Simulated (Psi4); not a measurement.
**SbCl2 (SMILES [Cl][Sb][Cl]): UPBE0/def2-SV(P) (core potential, sweep point 1)**

Aim: the vertical electron affinity of SbCl2 at UPBE0/def2-SV(P) (core potential, sweep point 1), from 2 runs. The job is set up through a Python script.

The calculation is run with Psi4 1.11.

### Step 1. The molecule

The species is SbCl2 (3 atoms), meant as a doublet with charge 0. As SMILES, `[Cl][Sb][Cl]`. The shape is that of a PBE0-D4/def2-TZVP optimisation.

Bond lengths: Cl1–Sb2 2.337 Å, Sb2–Cl3 2.337 Å. Angles: Cl1–Sb2–Cl3 98.6°.

### Step 2. A single-point energy at UPBE0/def2-SV(P) (core potential, sweep point 1)

job.py reads:

```python
import psi4

psi4.set_memory(1600000000)
psi4.set_num_threads(1)
psi4.set_output_file('psi4.out', False)

m = psi4.geometry("""
0 2
Cl     1.049100     1.312300     0.708100
Sb    -0.817500     0.443300    -0.396700
Cl    -0.242500    -1.820400    -0.324700
units angstrom
symmetry c1
""")

options = {'basis': 'def2-SV(P)', 'reference': 'uks', 'puream': True, 'scf_type': 'pk', 'dft_radial_points': 99, 'dft_spherical_points': 590, 'maxiter': 150}
psi4.set_options(options)

e_tot = psi4.energy('PBE0', molecule=m)
print(f'total energy {e_tot:.8f} hartree = {e_tot * 27.211386:.5f} eV')
for k, v in sorted(psi4.core.scalar_variables().items()):
    print(f'{k:45s} {v:18.10f}')
```

On the command line:

```bash
$ python job.py
```

psi4.out, cut to the lines that bear on the results:

```text
[...]
    !!!  WARNING: ECP capability is in beta. Please check occupations closely.  !!!
[...]
  Running in c1 symmetry.
[...]
  Nuclear repulsion =  220.268165567323024
[...]
  Multiplicity = 2
[...]
  Nalpha       = 29
  Nbeta        = 28
[...]
    Number of basis functions: 62
[...]
   @UKS iter   1: -1160.07406661189930   -1.63167e+00   5.16845e-03 DIIS/ADIIS
[...]
   @UKS iter   8: -1160.12393519486773   -2.23110e-08   7.14764e-07 DIIS
[...]
   @S^2 Observed:                7.531671806E-01
[...]
    Orbital Energies [Eh]
    ---------------------
    Alpha Occupied:
       1A   -101.677090     2A   -101.677046     3A     -9.528398
       4A     -9.528368     5A     -7.267412     6A     -7.267384
       7A     -7.261639     8A     -7.261611     9A     -7.260771
      10A     -7.260741    11A     -5.822211    12A     -4.043015
      13A     -4.039713    14A     -4.037273    15A     -1.382690
      16A     -1.380331    17A     -1.376953    18A     -1.374541
      19A     -1.374111    20A     -0.851320    21A     -0.826880
      22A     -0.583043    23A     -0.409982    24A     -0.376691
      25A     -0.369895    26A     -0.341132    27A     -0.327883
      28A     -0.326432    29A     -0.227022
    Alpha Virtual:
[...]
  @UKS Final Energy: -1160.12393519486773
   => Energetics <=
    Nuclear Repulsion Energy =            220.2681655673230239
    One-Electron Energy =               -2129.8653202826762936
    Two-Electron Energy =                 806.7423924626765483
    DFT Exchange-Correlation Energy =     -57.2691729421908349
    Empirical Dispersion Energy =           0.0000000000000000
    VV10 Nonlocal Energy =                  0.0000000000000000
    Total Energy =                      -1160.1239351948674994
[...]
 Multipole Moments:
 ------------------------------------------------------------------------------------
     Multipole            Electronic (a.u.)      Nuclear  (a.u.)        Total (a.u.)
 ------------------------------------------------------------------------------------
 L = 1.  Multiply by 2.5417464519 to convert [e a0] to [Debye]
 Dipole X            :        -34.4619304           33.5386206           -0.9233098
 Dipole Y            :         17.8304450          -17.3527868            0.4776582
 Dipole Z            :          0.0000000            0.0000000            0.0000000
 Magnitude           :                                                    1.0395472
[...]
```

On the terminal:

```text
total energy -1160.12393519 hartree = -31568.58021 eV
CURRENT ENERGY                                  -1160.1239351949
CURRENT REFERENCE ENERGY                        -1160.1239351949
DD SOLVATION ENERGY                                 0.0000000000
DFT FUNCTIONAL TOTAL ENERGY                     -1160.1239351949
DFT TOTAL ENERGY                                -1160.1239351949
DFT VV10 ENERGY                                     0.0000000000
DFT XC ENERGY                                     -57.2691729422
GRID ELECTRONS ALPHA                               29.0000004971
GRID ELECTRONS BETA                                28.0000004964
GRID ELECTRONS TOTAL                               57.0000009935
NUCLEAR REPULSION ENERGY                          220.2681655673
ONE-ELECTRON ENERGY                             -2129.8653202827
PCM POLARIZATION ENERGY                             0.0000000000
PE ENERGY                                           0.0000000000
SCF ITERATION ENERGY                            -1160.1239351949
SCF ITERATIONS                                      8.0000000000
SCF TOTAL ENERGY                                -1160.1239351949
TWO-ELECTRON ENERGY                               806.7423924627
XC GRID RADIAL POINTS                              99.0000000000
XC GRID SPHERICAL POINTS                          590.0000000000
XC GRID TOTAL POINTS                           160115.0000000000
```

Run time: 5.1 s. Hardware: 1 thread of Intel Xeon Platinum 8488C (Sapphire Rapids), shared host; peak memory 0.45 GiB.

### Step 3. The singlet anion

calc.py reads:

```python
import psi4

psi4.set_memory('1600 MB')
psi4.set_num_threads(1)
psi4.core.set_output_file('output.dat', False)

geom = psi4.geometry("""
-1 1
Cl     1.049100     1.312300     0.708100
Sb    -0.817500     0.443300    -0.396700
Cl    -0.242500    -1.820400    -0.324700
symmetry c1
""")

psi4.set_options({
    'puream': True,
    'scf_type': 'pk',
    'dft_radial_points': 99,
    'dft_spherical_points': 590,
})

energy_value = psi4.energy('pbe0/def2-SV(P)', molecule=geom)
print(f'pbe0/def2-SV(P) energy: {energy_value:.10f} Eh')
```

On the command line:

```bash
$ python calc.py
```

output.dat, cut to the lines that bear on the results:

```text
[...]
    !!!  WARNING: ECP capability is in beta. Please check occupations closely.  !!!
[...]
  Running in c1 symmetry.
[...]
  Nuclear repulsion =  220.268165567323024
[...]
  Multiplicity = 1
[...]
  Nalpha       = 29
  Nbeta        = 29
[...]
    Number of basis functions: 62
[...]
   @RKS iter   1: -1160.03247380270318   -1.59007e+00   7.52469e-03 DIIS/ADIIS
[...]
   @RKS iter   8: -1160.16727179755162   -3.12752e-09   2.58667e-07 DIIS
[...]
    Orbital Energies [Eh]
    ---------------------
    Doubly Occupied:
       1A   -101.459140     2A   -101.459109     3A     -9.310918
       4A     -9.310904     5A     -7.049931     6A     -7.049923
       7A     -7.044385     8A     -7.044373     9A     -7.042914
      10A     -7.042906    11A     -5.556560    12A     -3.782379
      13A     -3.779250    14A     -3.761069    15A     -1.125516
      16A     -1.122409    17A     -1.106077    18A     -1.103348
      19A     -1.099917    20A     -0.633591    21A     -0.613625
      22A     -0.336363    23A     -0.195147    24A     -0.161937
      25A     -0.149874    26A     -0.130171    27A     -0.124511
      28A     -0.107808    29A      0.033744
[...]
  @RKS Final Energy: -1160.16727179755162
   => Energetics <=
    Nuclear Repulsion Energy =            220.2681655673230239
    One-Electron Energy =               -2143.0409047824077788
    Two-Electron Energy =                 820.0966743427239862
    DFT Exchange-Correlation Energy =     -57.4912069251909870
    Empirical Dispersion Energy =           0.0000000000000000
    VV10 Nonlocal Energy =                  0.0000000000000000
    Total Energy =                      -1160.1672717975516207
[...]
 Multipole Moments:
 ------------------------------------------------------------------------------------
     Multipole            Electronic (a.u.)      Nuclear  (a.u.)        Total (a.u.)
 ------------------------------------------------------------------------------------
 L = 1.  Multiply by 2.5417464519 to convert [e a0] to [Debye]
 Dipole X            :        -34.1678682           33.5386206           -0.6292476
 Dipole Y            :         17.6784300          -17.3527868            0.3256432
 Dipole Z            :         -0.0000000            0.0000000           -0.0000000
 Magnitude           :                                                    0.7085168
[...]
```

The script printed:

```text
pbe0/def2-SV(P) energy: -1160.1672717976 Eh
```

Run time: 4.2 s. Hardware: 1 thread of Intel Xeon Platinum 8488C (Sapphire Rapids), shared host; peak memory 0.46 GiB.

### Step 4. Results

Level: UPBE0/def2-SV(P) (core potential, sweep point 1).

| quantity | value |
| --- | --- |
| doublet SbCl2: total energy | -1160.12394 Eh |
| doublet SbCl2: dipole moment | 2.64 D |
| doublet SbCl2: HOMO energy (highest over α and β) | -6.18 eV |
| doublet SbCl2: LUMO energy (lowest over α and β) | -3.22 eV |
| doublet SbCl2: ⟨S²⟩ | 0.753 |
| singlet anion: total energy | -1160.16727 Eh |
| singlet anion: HOMO energy | 0.92 eV |
| singlet anion: LUMO energy | 4.47 eV |
| singlet anion: HOMO–LUMO gap (to an unbound level, set by the basis) | 3.55 eV |
| vertical electron affinity (to the singlet anion) | 1.179 eV |

In words: At fixed nuclei the extra electron is bound by 1.18 eV (27 kcal/mol). The basis has no diffuse functions, so the error can be as large as this value. The HOMO (singlet anion) lies at positive energy, 0.92 eV; only total energies tell whether the electron is bound.
